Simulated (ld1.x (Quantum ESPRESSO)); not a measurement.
# A TM potential for C, from input to tests

Task: generate the file, and judge it by its errors in other configurations, its logarithmic derivatives, its ghosts and its cutoff.

Program: ld1.x (Quantum ESPRESSO) 7.5. Reference atom: LDA (PW92), scalar-relativistic, spherical and spin-unpolarised. All values are calculated.

### Step 1. The design

Typed settings, in words:

| Property | Result |
| --- | --- |
| element | carbon (C, Z = 6) |
| type | norm-conserving Troullier–Martins (Kleinman–Bylander form) |
| frozen core | [He] |
| valence charge | 4 |
| reference configuration | 2s1.5 2p2.5 |
| partial waves | 2s (bound): rc 0.80 bohr; 2p (bound): rc 2.55 bohr; 3d channel at 0.2 Ry: rc 2.45 bohr |
| local potential | the d channel |
| core correction | Bessel-smoothed model core inside 0.65 bohr |

The nodes and maxima of the atom's own shells, from an earlier all-electron run, set the scale for the radii.

All-electron outer shells of the reference configuration (LDA (PW92), scalar-relativistic, ld1.x):

```
shell  level (eV)  outermost node (bohr)  outermost maximum (bohr)
   1s     -271.24                      –                      0.18
   2s      -13.87                   0.38                      1.22
   2p       -5.62                      –                      1.19
```

### Step 2. Generation

C.in

```
 &input
   title='C', zed=6., rel=1, dft='PW', iswitch=3,
   config='[He] 2s1.5 2p2.5 3d-2',
   nld=3, rlderiv=2.75, eminld=-3.0, emaxld=5.0, deld=0.02
 /
 &inputp
   pseudotype=2, tm=.true., lloc=2,
   nlcc=.true., new_core_ps=.true., rcore=0.65,
   file_pseudopw='C.UPF', file_wfcaegen='ae.wfc', file_wfcncgen='nc.wfc', file_beta='beta', file_chi='chi'
 /
3
2S  1  0   1.50   0.00  0.80  0.80  0.0
2P  2  1   2.50   0.00  2.55  2.55  0.0
3D  3  2  -2.00   0.20  2.45  2.45  0.0
 &test
   configts(1)='2s1.5 2p2.5'
 /
```

Launch:

```console
$ ld1.x < C.in > C.out
```

Output in C.out (without the banner and most projector matrices):

```text
     Program LD1 v.7.5
     --------------------------- All-electron run ----------------------------

     C
     scalar relativistic calculation

     atomic number is  6.00
     dft =PW   lsd =0 sic =0 latt =0  beta=0.20 tr2=1.0E-14
     Exchange-correlation= PW
                           (   1   4   0   0   0   0   0)
     mesh =1073 r(mesh) = 100.30751 a.u. xmin = -7.00 dx = 0.01250
     1 Ry =  13.60569312 eV, c = 137.03599908

     n l     nl                  e(Ry)          e(Ha)          e(eV)
     1 0     1S 1( 2.00)       -19.9355        -9.9677      -271.2360
     2 0     2S 1( 1.50)        -1.0191        -0.5096       -13.8658
     2 1     2P 1( 2.50)        -0.4134        -0.2067        -5.6245

     final scf error:  6.2E-15 reached in  24 iterations

     Etot =     -74.578542 Ry,     -37.289271 Ha,   -1014.692756 eV

     Ekin =      74.169136 Ry,      37.084568 Ha,    1009.122510 eV
     Encl =    -174.461934 Ry,     -87.230967 Ha,   -2373.675532 eV
     Eh   =      35.126583 Ry,      17.563292 Ha,     477.921512 eV
     Exc  =      -9.412328 Ry,      -4.706164 Ha,    -128.061246 eV

     normalization and overlap integrals

     s(1S/1S) =  1.000000  <r> =   0.2726  <r2> =    0.1007  r(max) =   0.1752
     s(2S/2S) =  1.000000  <r> =   1.5792  <r2> =    3.0239  r(max) =   1.2162
     s(2P/2P) =  1.000000  <r> =   1.7830  <r2> =    4.1663  r(max) =   1.1862

     ------------------------ End of All-electron run ------------------------

     --------------------- Generating NC pseudopotential ---------------------

      Generating local pot.: lloc=2, matching radius rcloc =   2.4500

      Computing core charge for nlcc:

       r > 0.65 : true rho core
      Core charge pseudized with two Bessel functions
      Integrated core pseudo-charge :   0.76

      Wfc   2S  rcut= 0.805  Using Troullier-Martins method

      Wfc   2P  rcut= 2.543  Using Troullier-Martins method

     ------------------- End of pseudopotential generation -------------------

     [... the all-electron block is printed once more ...]


     Computing logarithmic derivative in   2.75801
     Computing logarithmic derivative in   2.75801
     Computing the partial wave expansion
     R is outside the sphere for l=    0 j= 0.00
     R is outside the sphere for l=    1 j= 0.00
       no projector for channel:   2

     ---------------------- Testing the pseudopotential ----------------------

     C
     scalar relativistic calculation

     atomic number is  6.00   valence charge is  4.00
     dft =PW   lsd =0 sic =0 latt =0  beta=0.20 tr2=1.0E-14
     mesh =1073 r(mesh) = 100.30751 xmin = -7.00 dx = 0.01250

     n l     nl             e AE (Ry)        e PS (Ry)    De AE-PS (Ry)
     1 0     2S   1( 1.50)       -1.01911       -1.01911       -0.00001
     2 1     2P   1( 2.50)       -0.41339       -0.41339        0.00000

     eps = 7.5E-15  iter =  4

     Etot =     -74.578542 Ry,     -37.289271 Ha,   -1014.692756 eV
     Etotps =   -11.482180 Ry,      -5.741090 Ha,    -156.223019 eV

     Ekin =       6.340042 Ry,       3.170021 Ha,      86.260670 eV
     Encl =     -21.268594 Ry,     -10.634297 Ha,    -289.373958 eV
     Ehrt =       8.502108 Ry,       4.251054 Ha,     115.677072 eV
     Ecxc =      -4.042795 Ry,      -2.021397 Ha,     -55.005024 eV
     (Ecc =      -1.192031 Ry,      -0.596015 Ha,     -16.218404 eV)
     Epseu=      -1.012942 Ry,      -0.506471 Ha,     -13.781778 eV

     ---------------------- End of pseudopotential test ----------------------
```

Wall time 1.6 s (1 thread of Neoverse-V1, shared host). (Generation and the later configuration tests together.)

All-electron and pseudo partial waves u(r) = r·R(r), from the program's wave files:

```
r (bohr)    2s AE   2s PS
   0.128  -0.3516  0.1019
   0.255  -0.2377  0.1905
   0.382   0.0068  0.2659
   0.510   0.2573  0.3524
   0.638   0.4660  0.4783
   0.765   0.6204  0.6204
   0.893   0.7252  0.7252
   1.020   0.7863  0.7863
   1.148   0.8133  0.8133
   1.275   0.8141  0.8141
   1.402   0.7961  0.7961
   1.530   0.7647  0.7647
   1.658   0.7246  0.7246
   1.785   0.6797  0.6797
   1.912   0.6323  0.6323
   2.040   0.5838  0.5838
   2.168   0.5359  0.5359
   2.295   0.4900  0.4900
   2.422   0.4463  0.4463
   2.550   0.4047  0.4047
   2.678   0.3660  0.3660
   2.805   0.3304  0.3304
   2.932   0.2975  0.2975
   3.060   0.2672  0.2672
   3.188   0.2396  0.2396
   3.315   0.2146  0.2146
```

### Step 3. Transferability test

C.test.in

```
 &input
   title='C', zed=6., rel=1, dft='PW', iswitch=2,
   config='[He] 2s1.5 2p2.5 3d-2'
 /
 &test
   file_pseudo='C.UPF', nconf=10,
   configts(1)='2s1.5 2p2.5',
   configts(2)='2s2 2p2',
   configts(3)='2s2 2p1',
   configts(4)='2s2 2p0',
   configts(5)='2s1 2p0',
   configts(6)='2s1 2p3',
   configts(7)='2s1 2p2',
   configts(8)='2s0 2p4',
   configts(9)='2s1.5 2p2.5', lsdts(9)=1,
   configts(10)='2s2 2p2', lsdts(10)=1
 /
```

Launch:

```console
$ ld1.x < C.test.in > C.test.out
```

C.test.out, the pseudopotential blocks, each with the warnings that came before it:

```text
     ---------------------- Testing the pseudopotential ----------------------

     C
     scalar relativistic calculation

     atomic number is  6.00   valence charge is  4.00
     dft =PW   lsd =0 sic =0 latt =0  beta=0.20 tr2=1.0E-14
     mesh =1073 r(mesh) = 100.30751 xmin = -7.00 dx = 0.01250

     n l     nl             e AE (Ry)        e PS (Ry)    De AE-PS (Ry)
     1 0     2S   1( 1.50)       -1.01911       -1.01911       -0.00001
     2 1     2P   1( 2.50)       -0.41339       -0.41339        0.00000

     eps = 7.4E-16  iter =  4

     Etot =     -74.578542 Ry,     -37.289271 Ha,   -1014.692756 eV
     Etotps =   -11.482180 Ry,      -5.741090 Ha,    -156.223023 eV

     Ekin =       6.340042 Ry,       3.170021 Ha,      86.260670 eV
     Encl =     -21.268594 Ry,     -10.634297 Ha,    -289.373963 eV
     Ehrt =       8.502108 Ry,       4.251054 Ha,     115.677074 eV
     Ecxc =      -4.042795 Ry,      -2.021397 Ha,     -55.005025 eV
     (Ecc =      -1.192031 Ry,      -0.596015 Ha,     -16.218404 eV)
     Epseu=      -1.012942 Ry,      -0.506471 Ha,     -13.781779 eV

     ---------------------- End of pseudopotential test ----------------------

     ---------------------- Testing the pseudopotential ----------------------

     C
     [...]
     n l     nl             e AE (Ry)        e PS (Ry)    De AE-PS (Ry)
     1 0     2S   1( 2.00)       -1.00247       -0.99953       -0.00293
     2 1     2P   1( 2.00)       -0.39806       -0.39577       -0.00229

     eps = 8.1E-17  iter =  7

     Etot =     -74.881076 Ry,     -37.440538 Ha,   -1018.808934 eV
     Etotps =   -11.784555 Ry,      -5.892278 Ha,    -160.337041 eV
     dEtot_ae =      -0.302534 Ry
     dEtot_ps =      -0.302375 Ry,   Delta E=      -0.000159 Ry

     [...]
     ---------------------- End of pseudopotential test ----------------------

     ---------------------- Testing the pseudopotential ----------------------

     C
     [...]
     n l     nl             e AE (Ry)        e PS (Ry)    De AE-PS (Ry)
     1 0     2S   1( 2.00)       -1.88185       -1.86994       -0.01191  !
     2 1     2P   1( 1.00)       -1.25831       -1.23596       -0.02236  !

     eps = 4.6E-16  iter =  7

     Etot =     -74.073714 Ry,     -37.036857 Ha,   -1007.824220 eV
     Etotps =   -10.986843 Ry,      -5.493421 Ha,    -149.483612 eV
     dEtot_ae =       0.504828 Ry
     dEtot_ps =       0.495338 Ry,   Delta E=       0.009490 Ry

     [...]
     ---------------------- End of pseudopotential test ----------------------

     ---------------------- Testing the pseudopotential ----------------------

     C
     [...]
     n l     nl             e AE (Ry)        e PS (Ry)    De AE-PS (Ry)
     1 0     2S   1( 2.00)       -2.95242       -2.90432       -0.04809  !
     2 1     2P   1( 0.00)       -2.34068       -2.25156       -0.08912  !

     eps = 8.7E-16  iter =  7

     Etot =     -72.290755 Ry,     -36.145377 Ha,    -983.565825 eV
     Etotps =    -9.254500 Ry,      -4.627250 Ha,    -125.913881 eV
     dEtot_ae =       2.287787 Ry
     dEtot_ps =       2.227681 Ry,   Delta E=       0.060106 Ry

     [...]
     ---------------------- End of pseudopotential test ----------------------

     Warning: n=2, l=1 expected 0 nodes, found 1
     ---------------------- Testing the pseudopotential ----------------------

     C
     [...]
     n l     nl             e AE (Ry)        e PS (Ry)    De AE-PS (Ry)
     1 0     2S   1( 1.00)       -4.10605       -4.04332       -0.06273  !
     2 1     2P   1( 0.00)       -3.53369       -3.37656       -0.15713  !

     eps = 2.1E-15  iter =  7

     Etot =     -68.765298 Ry,     -34.382649 Ha,    -935.599537 eV
     Etotps =    -5.784687 Ry,      -2.892343 Ha,     -78.704673 eV
     dEtot_ae =       5.813244 Ry
     dEtot_ps =       5.697494 Ry,   Delta E=       0.115751 Ry

     [...]
     ---------------------- End of pseudopotential test ----------------------

     ---------------------- Testing the pseudopotential ----------------------

     C
     [...]
     n l     nl             e AE (Ry)        e PS (Ry)    De AE-PS (Ry)
     1 0     2S   1( 1.00)       -1.03478       -1.03747        0.00269
     2 1     2P   1( 3.00)       -0.42779       -0.42993        0.00214

     eps = 5.8E-17  iter =  7

     Etot =     -74.275362 Ry,     -37.137681 Ha,   -1010.567786 eV
     Etotps =   -11.178862 Ry,      -5.589431 Ha,    -152.096164 eV
     dEtot_ae =       0.303180 Ry
     dEtot_ps =       0.303319 Ry,   Delta E=      -0.000139 Ry

     [...]
     ---------------------- End of pseudopotential test ----------------------

     ---------------------- Testing the pseudopotential ----------------------

     C
     [...]
     n l     nl             e AE (Ry)        e PS (Ry)    De AE-PS (Ry)
     1 0     2S   1( 1.00)       -1.88838       -1.89434        0.00595  !
     2 1     2P   1( 2.00)       -1.26344       -1.25914       -0.00429

     eps = 2.4E-15  iter =  7

     Etot =     -73.449483 Ry,     -36.724742 Ha,    -999.331131 eV
     Etotps =   -10.352256 Ry,      -5.176128 Ha,    -140.849614 eV
     dEtot_ae =       1.129059 Ry
     dEtot_ps =       1.129925 Ry,   Delta E=      -0.000866 Ry

     [...]
     ---------------------- End of pseudopotential test ----------------------

     ---------------------- Testing the pseudopotential ----------------------

     C
     [...]
     n l     nl             e AE (Ry)        e PS (Ry)    De AE-PS (Ry)
     1 0     2S   1( 0.00)       -1.06371       -1.07118        0.00747  !
     2 1     2P   1( 4.00)       -0.45430       -0.46034        0.00604  !

     eps = 1.8E-16  iter = 11

     Etot =     -73.667150 Ry,     -36.833575 Ha,   -1002.292641 eV
     Etotps =   -10.569639 Ry,      -5.284819 Ha,    -143.807264 eV
     dEtot_ae =       0.911392 Ry
     dEtot_ps =       0.912541 Ry,   Delta E=      -0.001150 Ry

     [...]
     ---------------------- End of pseudopotential test ----------------------

     ---------------------- Testing the pseudopotential ----------------------

     C
     [...]
     n l     nl             e AE (Ry)        e PS (Ry)    De AE-PS (Ry)
     1 0     2S   1( 1.00)       -1.09807       -1.10020        0.00213
     2 1     2P   1( 2.50)       -0.48551       -0.48817        0.00265
     1 0     2S   2( 0.50)       -0.79106       -0.78608       -0.00499
     2 1     2P   2( 0.00)       -0.21332       -0.21008       -0.00324

     eps = 8.8E-15  iter = 13

     Etot =     -74.787554 Ry,     -37.393777 Ha,   -1017.536504 eV
     Etotps =   -11.695237 Ry,      -5.847619 Ha,    -159.121811 eV
     dEtot_ae =      -0.209012 Ry
     dEtot_ps =      -0.213057 Ry,   Delta E=       0.004045 Ry

     [...]
     ---------------------- End of pseudopotential test ----------------------

     ---------------------- Testing the pseudopotential ----------------------

     C
     [...]
     n l     nl             e AE (Ry)        e PS (Ry)    De AE-PS (Ry)
     1 0     2S   1( 1.00)       -1.06271       -1.06246       -0.00024
     2 1     2P   1( 2.00)       -0.45418       -0.45353       -0.00065
     1 0     2S   2( 1.00)       -0.87160       -0.86544       -0.00616  !
     2 1     2P   2( 0.00)       -0.27906       -0.27616       -0.00291

     eps = 3.8E-15  iter =  9

     Etot =     -74.968822 Ry,     -37.484411 Ha,   -1020.002787 eV
     Etotps =   -11.873229 Ry,      -5.936614 Ha,    -161.543507 eV
     dEtot_ae =      -0.390280 Ry
     dEtot_ps =      -0.391048 Ry,   Delta E=       0.000768 Ry

     [...]
     ---------------------- End of pseudopotential test ----------------------
```

Excitation and ionisation energies from 2s1.5 2p2.5, with the error of the potential. Spin-polarised rows fill open shells by Hund's rule and count from the unpolarised reference. A star marks tests that logged a warning. The frozen-core shift comes from a second all-electron run, not shown, with the core orbitals held at their reference shape; it is that run's ΔE less the relaxed one.

```tsv
valence configuration	charge	ΔE all-electron (eV)	error AE − PS (meV)	frozen-core shift (meV)
2s2 2p2	0	-4.116	-2.2	+0.1
2s2 2p1	+1	6.869	+129	+0.2
2s2 2p0	+2	31.127	+818	+3.4
2s1 2p0 *	+3	79.093	+1575	+21
2s1 2p3	0	4.125	-1.9	+0.1
2s1 2p2	+1	15.362	-12	+0.5
2s0 2p4	0	12.400	-16	+1.1
2s1.5 2p2.5 (spin-polarised)	0	-2.844	+55	+2.9
2s2 2p2 (spin-polarised)	0	-5.310	+10	+1.8
```

### Step 4. Logarithmic derivatives

Taken from the files of the generation run. The phase is arctan(r·u′/u) with u = r·R, unwrapped, with energies in Ry. A pole is an energy at which the radial function vanishes at the test radius. The pseudo phase is shifted by a multiple of π to meet the all-electron one at the reference energy. Levels narrower than the energy grid can be missing from the poles. The last column is the largest difference on the grid between −1 and +1 Ry.

| channel | radius (bohr) | reference (Ry) | poles AE | poles PS | window around the reference with phases within 0.05 rad (Ry) | largest difference near zero (rad) |
| --- | --- | --- | --- | --- | --- | --- |
| s | 2.76 | -1.02 | -0.76, 4.12 | -0.76, 3.86 | below 1.1 | 0.023 |
| p | 2.76 | -0.41 | -0.10, 3.99 | -0.09, 4.55 | below 1.0 | 0.027 |
| d | 2.76 | 0.20 | 2.77 | 2.81 | below 4.3 | 0.001 |

Phases (rad) along the scan:

```
E (Ry)    p AE    p PS    s AE    s PS
 -3.00   1.351   1.352   1.333   1.333
 -2.52   1.328   1.328   1.299   1.299
 -2.04   1.294   1.295   1.239   1.239
 -1.56   1.238   1.239   1.073   1.073
 -1.08   1.111   1.113  -0.863  -0.863
 -0.60   0.279   0.282  -1.661  -1.661
 -0.12  -1.551  -1.548  -1.810  -1.812
  0.36  -1.792  -1.784  -1.948  -1.954
  0.84  -1.987  -1.960  -2.199  -2.221
  1.32  -2.417  -2.295  -2.918  -3.023
  1.80  -3.620  -3.271  -3.986  -4.066
  2.28  -4.303  -4.155  -4.382  -4.421
  2.76  -4.517  -4.441  -4.537  -4.564
  3.24  -4.619  -4.564  -4.621  -4.643
  3.72  -4.683  -4.635  -4.676  -4.698
  4.20  -4.733  -4.684  -4.719  -4.743
  4.68  -4.778  -4.722  -4.757  -4.787
```

### Step 5. Plane-wave convergence, by spherical Bessel functions

This step uses the generator's waves and projectors in a separate script. Basis: spherical Bessel functions vanishing at 20 bohr, q² up to the cutoff; potential fixed at the reference.

All-electron valence levels (Ry): 2s -1.0191, 2p -0.4134. The lowest levels of each channel (Ry) by cutoff; the last column sums, over occupied levels, occupation times the distance from the level at 400 Ry. A positive value at high cutoff is not a bound level.

```
cutoff (Ry)     s #1     p #1    d #1    f #1  Σ f·Δε (mRy)
          8  -0.9120  -0.2556  0.0736  0.1176         555.2
         18  -0.9664  -0.4079  0.0736  0.1176          92.9
         30  -0.9897  -0.4133  0.0736  0.1176          44.4
         50  -0.9932  -0.4134  0.0736  0.1176          38.8
         80  -1.0080  -0.4134  0.0736  0.1176          16.6
         90  -1.0128  -0.4134  0.0736  0.1176           9.4
        120  -1.0172  -0.4134  0.0736  0.1176           2.9
        180  -1.0179  -0.4134  0.0736  0.1176           1.8
        230  -1.0188  -0.4134  0.0736  0.1176           0.4
        300  -1.0190  -0.4134  0.0736  0.1176           0.2
        400  -1.0191  -0.4134  0.0736  0.1176           0.0
```

The sum stays within 10 mRy from 90 Ry and within 1 mRy from 230 Ry. The sum leaves out empty levels, which can need more. Ghost test: no level below the all-electron spectrum of its channel (s, p, d, f tested).

### Step 6. What came out

| quantity | value |
| --- | --- |
| cutoffs for 10 and 1 mRy, occupied levels | 90 Ry and 230 Ry |
| bound ghosts | none found |
| largest test error (AE − PS), unpolarised tests | +1575 meV, for 2s1 2p0 (this test logged a warning) |
| largest phase difference near zero energy, channels read | 0.027 rad |

What this shows: The worst unpolarised test, 2s1 2p0, is off by 1575 meV on 79.1 eV; by total energies transferability rates as poor. That test lies far up in energy; among those under 40 eV, nearer to bonding, the largest error is 818 meV. Freezing the core alone would shift it much less, so the error comes from the pseudisation. It counts as hard, with 90 Ry needed at the looser tolerance. The tighter tolerance needs 230 Ry, and converged work needs a cutoff nearer that. The slowest occupied level is 2s: taken alone it needs 200 Ry to come within 1 mRy, against 25 Ry for 2p. It is free of bound ghosts as far as tested. Near zero energy the phases of the channels with partial waves agree within 0.027 rad.
